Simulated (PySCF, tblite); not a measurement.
# C₂H₁₀Si₂: bond homolysis, part 3 of 3

tblite 0.8.0 and PySCF 2.14.0. Atoms count from 0. Earlier steps stand in the parts before.

### 18 Optimising the geometry with GFN2-xTB

This step treats C2H9Si2 radical, labelled `C[SiH][SiH2]C` (the label fixes atoms and charge, not where charge and spin sit).

What the job is given:

```
{"job": {"kind": "relax", "xc": "GFN2-xTB", "basis": "xTB"}, "charge": 0, "multiplicity": 2}
C     -2.519900     0.225800     0.320500
Si    -0.972500    -0.605800    -0.300300
Si     0.979100     0.606800     0.274500
C      2.533300    -0.217300    -0.352900
H     -2.638100     1.229500    -0.108800
H     -2.533400     0.342900     1.411800
H     -3.425100    -0.349800     0.040600
H     -1.000100    -0.785000    -1.760800
H      1.021200     0.787600     1.758600
H      0.841200     1.981300    -0.325300
H      2.629400    -1.236000     0.109300
H      2.511800    -0.354300    -1.426800
H      3.414000     0.359600    -0.044700
```

Log:

```text
step      E/eV     max force
  0    -333.17711    1.653
  1    -333.27978    0.799
  2    -333.30719    0.444
  3    -333.31813    0.319
  4    -333.32396    0.211
  5    -333.32775    0.214
  6    -333.33131    0.210
  7    -333.33657    0.222
  8    -333.34372    0.245
  9    -333.35141    0.243
 10    -333.35645    0.148
 11    -333.35896    0.100
 12    -333.36043    0.096
 13    -333.36184    0.104
 14    -333.36340    0.101
 15    -333.36472    0.079
 16    -333.36582    0.100
 17    -333.36701    0.118
 18    -333.36859    0.122
 19    -333.37019    0.116
 20    -333.37128    0.073
 21    -333.37191    0.055
 22    -333.37235    0.057
 23    -333.37276    0.055
 24    -333.37315    0.056
 25    -333.37343    0.046
 26    -333.37358    0.025
 27    -333.37366    0.025
 28    -333.37373    0.032
 29    -333.37386    0.048
 30    -333.37408    0.059
 31    -333.37436    0.052
 32    -333.37459    0.047
 33    -333.37472    0.043
 34    -333.37482    0.037
 35    -333.37498    0.037
 36    -333.37526    0.052
 37    -333.37562    0.049
 38    -333.37590    0.038
 39    -333.37609    0.035
 40    -333.37628    0.042
 41    -333.37653    0.048
 42    -333.37684    0.047
 43    -333.37711    0.039
 44    -333.37727    0.038
 45    -333.37739    0.033
 46    -333.37750    0.029
 47    -333.37762    0.025
 48    -333.37769    0.017
 49    -333.37773    0.016
 50    -333.37775    0.014
 51    -333.37778    0.012
 52    -333.37782    0.013
 53    -333.37785    0.012
 54    -333.37786    0.008
```

Relaxation path: (not every step is listed)

```
step  energy from step 0 (eV)  largest force (eV/Å)
   0                   0.0000                1.6534
   1                  -0.1027                0.7994
   2                  -0.1301                0.4438
   3                  -0.1410                0.3191
   4                  -0.1468                0.2109
   5                  -0.1506                0.2144
   6                  -0.1542                0.2099
   7                  -0.1595                0.2224
   8                  -0.1666                0.2448
  12                  -0.1833                0.0956
  16                  -0.1887                0.1005
  20                  -0.1942                0.0728
  24                  -0.1960                0.0559
  28                  -0.1966                0.0325
  32                  -0.1975                0.0474
  36                  -0.1981                0.0520
  40                  -0.1992                0.0418
  44                  -0.2002                0.0383
  48                  -0.2006                0.0172
  49                  -0.2006                0.0162
  50                  -0.2006                0.0142
  51                  -0.2007                0.0117
  52                  -0.2007                0.0134
  53                  -0.2007                0.0122
  54                  -0.2007                0.0079
```

Distances of close pairs at the start and the end, largest changes first:

```
   bond  before (Å)  after (Å)  change (Å)
Si1–Si2       2.368      2.286      -0.083
 C0–Si1       1.863      1.907      +0.044
 C3–H10       1.123      1.086      -0.037
 Si2–C3       1.868      1.900      +0.032
 Si2–H9       1.506      1.479      -0.027
  C0–H6       1.109      1.086      -0.022
 Si2–H8       1.496      1.474      -0.021
 C3–H12       1.097      1.085      -0.012
```

The end geometry stands in the next job.

### 19 Infrared spectrum with GFN2-xTB

What the job is given:

```
{"job": {"kind": "ir", "xc": "GFN2-xTB", "basis": "xTB"}, "charge": 0, "multiplicity": 2}
C     -2.551352     0.192732     0.297166
Si    -0.874847    -0.485604    -0.307514
Si     0.969800     0.731086     0.276448
C      2.480462    -0.237085    -0.347008
H     -2.778434     1.141164    -0.185424
H     -2.543222     0.367516     1.369340
H     -3.369139    -0.488292     0.079346
H     -1.089454    -0.861461    -1.719363
H      1.052960     0.816692     1.745990
H      1.161557     2.123025    -0.184641
H      2.505538    -1.238719     0.070956
H      2.470621    -0.332994    -1.428643
H      3.406453     0.257375    -0.070857
```

Log:

```text
mode    cm-1     km/mol
  1      41.2      0.04
  2     102.9      1.49
  3     112.8      0.33
  4     125.2      0.16
  5     171.8      0.30
  6     344.1     35.54
  7     412.9     14.94
  8     478.1      3.16
  9     547.4      9.20
 10     607.0    212.46
 11     658.2    192.48
 12     738.0     69.87
 13     747.4     57.31
 14     789.5     21.91
 15     822.3    147.65
 16     825.8    165.09
 17     839.4    119.47
 18     845.5    165.35
 19    1364.9      0.87
 20    1381.3      4.15
 21    1490.7      1.74
 22    1492.8      0.25
 23    1504.7      0.61
 24    1506.2      0.31
 25    2098.0    400.22
 26    2120.4    204.48
 27    2153.6    425.33
 28    3002.8     24.03
 29    3033.9     23.07
 30    3035.5     14.24
 31    3036.6     47.02
 32    3039.9     46.04
 33    3045.1      6.32
ZPE 254.301  H(298)-E 278.815  G(298)-E 168.581 kJ/mol  S 369.73 J/(mol K)
```

The strongest bands and the atoms that carry them (share of the mass-weighted mode):

```
cm⁻¹  km/mol                                 atoms
 607   212.5                               H7 74 %
 658   192.5                      H8 45 %, H9 31 %
 822   147.7  H12 27 %, H11 17 %, H8 12 %, C3 11 %
 826   165.1  H10 20 %, H5 16 %, H8 13 %, H11 11 %
 846   165.3            H8 22 %, H9 18 %, H12 13 %
2098   400.2                               H9 90 %
2120   204.5                               H7 90 %
2154   425.3                               H8 84 %
```

### 20 Optimising the geometry at PBE0-D3(BJ)/def2-SVP

This step treats C₂H₉Si₂ radical, labelled `C[SiH][SiH2]C` (the label fixes atoms and charge, not where charge and spin sit).

The job, as its differences from that of step 19:

```diff
@@ -1,2 +1,2 @@
-{"job": {"kind": "ir", "xc": "GFN2-xTB", "basis": "xTB"}, "charge": 0, "multiplicity": 2}
+{"job": {"xc": "PBE0", "basis": "def2-SVP", "d3": "d3bj", "grid": 1, "kind": "geom"}, "charge": 0, "multiplicity": 2}
 C     -2.551352     0.192732     0.297166
```

Log:

```text
step   0  E = -659.99650999  max force = 0.021815
step   1  E = -660.00098975  max force = 0.005031
step   2  E = -660.00149741  max force = 0.002044
step   3  E = -660.00156754  max force = 0.000488
step   4  E = -660.00157475  max force = 0.000237
optimisation converged
```

Run time: 28 s. Hardware: 1 thread of Arm Neoverse V1, shared host.

The steps of the relaxation:

```
step  energy from step 0 (eV)  largest force component (eV/Å)
   0                   0.0000                          1.1218
   1                  -0.1219                          0.2587
   2                  -0.1357                          0.1051
   3                  -0.1376                          0.0251
   4                  -0.1378                          0.0122
```

Distances of close pairs at the start and the end, largest changes first:

```
   bond  before (Å)  after (Å)  change (Å)
Si1–Si2       2.286      2.336      +0.050
 Si1–H7       1.477      1.502      +0.025
 Si2–H8       1.474      1.499      +0.025
 Si2–H9       1.479      1.503      +0.024
 C0–Si1       1.907      1.889      -0.017
 C3–H12       1.085      1.101      +0.015
 C3–H11       1.086      1.101      +0.015
 C3–H10       1.086      1.100      +0.015
```

The next job starts from the end point, and lists it.

```
                         at the end point                 value
  point group (found at 0.08 Å tolerance)                    C1
rotational constants (GHz, main isotopes)  10.914, 1.870, 1.674
                        dipole moment (D)                  0.09
                                     ⟨S²⟩                 0.753
```

### 21 Single point (C₂H₉Si₂ radical, C[SiH][SiH2]C): M06-2X/def2-TZVP

Geometry: PBE0-D3(BJ)/def2-SVP.

What the job is given:

```
{"job": {"kind": "sp", "xc": "M06-2X", "basis": "def2-TZVP", "grid": 3}, "charge": 0, "multiplicity": 2}
C     -2.554479     0.263141     0.356356
Si    -0.953998    -0.504095    -0.291714
Si     1.004561     0.643879     0.258267
C      2.520784    -0.282812    -0.371231
H     -2.745938     1.233768    -0.130593
H     -2.496982     0.429680     1.442331
H     -3.413261    -0.394549     0.153155
H     -1.057319    -0.786481    -1.762824
H      1.053620     0.775024     1.750890
H      0.994197     2.039413    -0.298468
H      2.559598    -1.296748     0.054300
H      2.493652    -0.371877    -1.467878
H      3.444738     0.246092    -0.092020
```

Log:

```text
coarse grid: 45432 points
cycle   1  E = -660.5005013997  dE = -3.691e-02  |g| = 2.273e-01  |ddm| = 1.718e+00
cycle   2  E = -660.5139980865  dE = -1.350e-02  |g| = 1.789e-01  |ddm| = 2.920e-01
cycle   3  E = -660.5300897823  dE = -1.609e-02  |g| = 2.771e-02  |ddm| = 1.262e-01
cycle   4  E = -660.5307665101  dE = -6.767e-04  |g| = 6.422e-03  |ddm| = 4.275e-02
cycle   5  E = -660.5308226215  dE = -5.611e-05  |g| = 2.515e-03  |ddm| = 1.311e-02
cycle   6  E = -660.5308347869  dE = -1.217e-05  |g| = 1.314e-03  |ddm| = 6.893e-03
cycle   7  E = -660.5308366702  dE = -1.883e-06  |g| = 4.407e-04  |ddm| = 2.150e-03
final grid: 154872 points
cycle   8  E = -660.5308510234  dE = -7.865e-06  |g| = 1.443e-03  |ddm| = 8.171e-03
cycle   9  E = -660.5308513687  dE = -3.453e-07  |g| = 1.094e-03  |ddm| = 1.713e-03
cycle  10  E = -660.5308519241  dE = -5.554e-07  |g| = 1.824e-04  |ddm| = 7.263e-04
cycle  11  E = -660.5308519488  dE = -2.471e-08  |g| = 5.185e-05  |ddm| = 2.123e-04
cycle  12  E = -660.5308519548  dE = -6.048e-09  |g| = 1.623e-05  |ddm| = 1.700e-04
converged SCF energy = -660.5308519548
```

Run time: 29 s. Hardware: 1 thread of Arm Neoverse V1, shared host; peak memory 0.87 GiB.

### 22 Bond homolysis: M06-2X/def2-TZVP

This step combines the energies above: geometries from PBE0-D3(BJ)/def2-SVP, zero-point and thermal terms from GFN2-xTB.

What the job is given:

```
{"job": {"kind": "bd", "cap": 8, "geom": {"xc": "PBE0", "basis": "def2-SVP", "d3": "d3bj", "grid": 1}, "level": {"xc": "M06-2X", "basis": "def2-TZVP", "grid": 3}}, "charge": 0, "multiplicity": 1}
C     -2.536104     0.231945     0.325809
Si    -0.961726    -0.614423    -0.277291
Si     0.961644     0.614443     0.271356
C      2.535827    -0.231927    -0.332258
H     -2.634831     1.233318    -0.120095
H     -2.522431     0.344635     1.420530
H     -3.425480    -0.355674     0.051655
H     -0.851125    -1.984161     0.324288
H     -1.011573    -0.794003    -1.765813
H      1.012143     0.794487     1.759794
H      0.850536     1.983977    -0.330611
H      2.636314    -1.232008     0.116145
H      2.520261    -0.347586    -1.426645
H      3.425140     0.357277    -0.061325
```

Output (the driver's rows laid out field by field):

```text
homolysis bond by bond, M06-2X/def2-TZVP // PBE0-D3(BJ)/def2-SVP

row 1
  atoms                   1 2
  elements                Si Si
  length                  2.3474
  fragments               formula CH5Si, charge 0, multiplicity 2, smiles C[SiH2], kept yes, pieces 1, point_group Cs, largest_spin Si 0.976; formula CH5Si, charge 0, multiplicity 2, smiles C[SiH2], kept yes, pieces 1, point_group Cs, largest_spin Si 0.976
  electronic              314.91
  zero_kelvin             305.16
  enthalpy                307.38
  free_energy             255.11

row 2
  atoms                   0 4
  elements                C H
  length                  1.1006
  fragments               formula C2H9Si2, charge 0, multiplicity 2, smiles [CH2][SiH2][SiH2]C, kept yes, pieces 1, point_group C1, largest_spin C 1.019; formula H, charge 0, multiplicity 2, smiles [H], kept yes, pieces 1
  electronic              445.54
  zero_kelvin             408.31
  enthalpy                414.92
  free_energy             377.59

row 3
  atoms                   0 1
  elements                C Si
  length                  1.8865
  fragments               formula CH3, charge 0, multiplicity 2, smiles [CH3], kept yes, pieces 1, point_group D3h, largest_spin C 1.111; formula CH7Si2, charge 0, multiplicity 2, smiles C[SiH2][SiH2], kept yes, pieces 1, point_group Cs, largest_spin Si 0.998
  electronic              367.75
  zero_kelvin             343.67
  enthalpy                349.92
  free_energy             299.81

row 4
  atoms                   1 7
  elements                Si H
  length                  1.5001
  fragments               formula C2H9Si2, charge 0, multiplicity 2, smiles C[SiH][SiH2]C, kept yes, pieces 1, point_group C1, largest_spin Si 0.96; formula H, charge 0, multiplicity 2, smiles [H], kept yes, pieces 1
  electronic              381.09
  zero_kelvin             358.51
  enthalpy                364.07
  free_energy             328.71
```

Wall time 3.4 min (1 thread of Arm Neoverse V1, shared host); peak memory 0.87 GiB.

Some single points behind these values are not shown above.

Dissociation energies (kJ/mol, gas phase, 298 K for the thermal columns):

```
   bond                 fragments  electronic  enthalpy  free energy
Si1–Si2         C[SiH2] + C[SiH2]       314.9     307.4        255.1
  C0–H4  [CH2][SiH2][SiH2]C + [H]       445.5     414.9        377.6
 C0–Si1     [CH3] + C[SiH2][SiH2]       367.8     349.9        299.8
 Si1–H7       C[SiH][SiH2]C + [H]       381.1     364.1        328.7
```

### 23 Outcome

This closing draws on all 3 parts.

| quantity | value |
| --- | --- |
| strongest single infrared mode (GFN2-xTB) | 2175 cm⁻¹, 921 km/mol |
| zero-point energy (GFN2-xTB) | 66.2 kcal/mol |
| point group | C2h |
| rotational constants (main isotopes) | 9.94, 1.87, 1.66 GHz |
| surface potential, least and greatest | -0.18 V and 0.78 V |
| bond enthalpy (ΔH), Si1–Si2 (M06-2X/def2-TZVP) | 307.4 kJ/mol |
| bond enthalpy (ΔH), C0–H4 (M06-2X/def2-TZVP) | 414.9 kJ/mol |
| bond enthalpy (ΔH), C0–Si1 (M06-2X/def2-TZVP) | 349.9 kJ/mol |
| bond enthalpy (ΔH), Si1–H7 (M06-2X/def2-TZVP) | 364.1 kJ/mol |

All 36 modes are real, so the xTB geometry is a minimum. The strongest single mode, at 2175 cm⁻¹, is spread over several atoms, H10, H9, H7, H8 among them. GFN2-xTB is a fitted tight-binding method: band positions and strengths are rough. Its intensities can rank the bands wrongly. Relaxing lowered the energy by 0.116 eV in 4 steps; the close pair that moved most is Si1–Si2, from 2.316 to 2.347 Å (PBE0/def2-SVP). No frequency check was run at this level, so the end point may be a saddle. At M06-2X/def2-TZVP the bond enthalpy (ΔH) runs from 307.4 kJ/mol (Si1–Si2) to 414.9 kJ/mol (C0–H4).
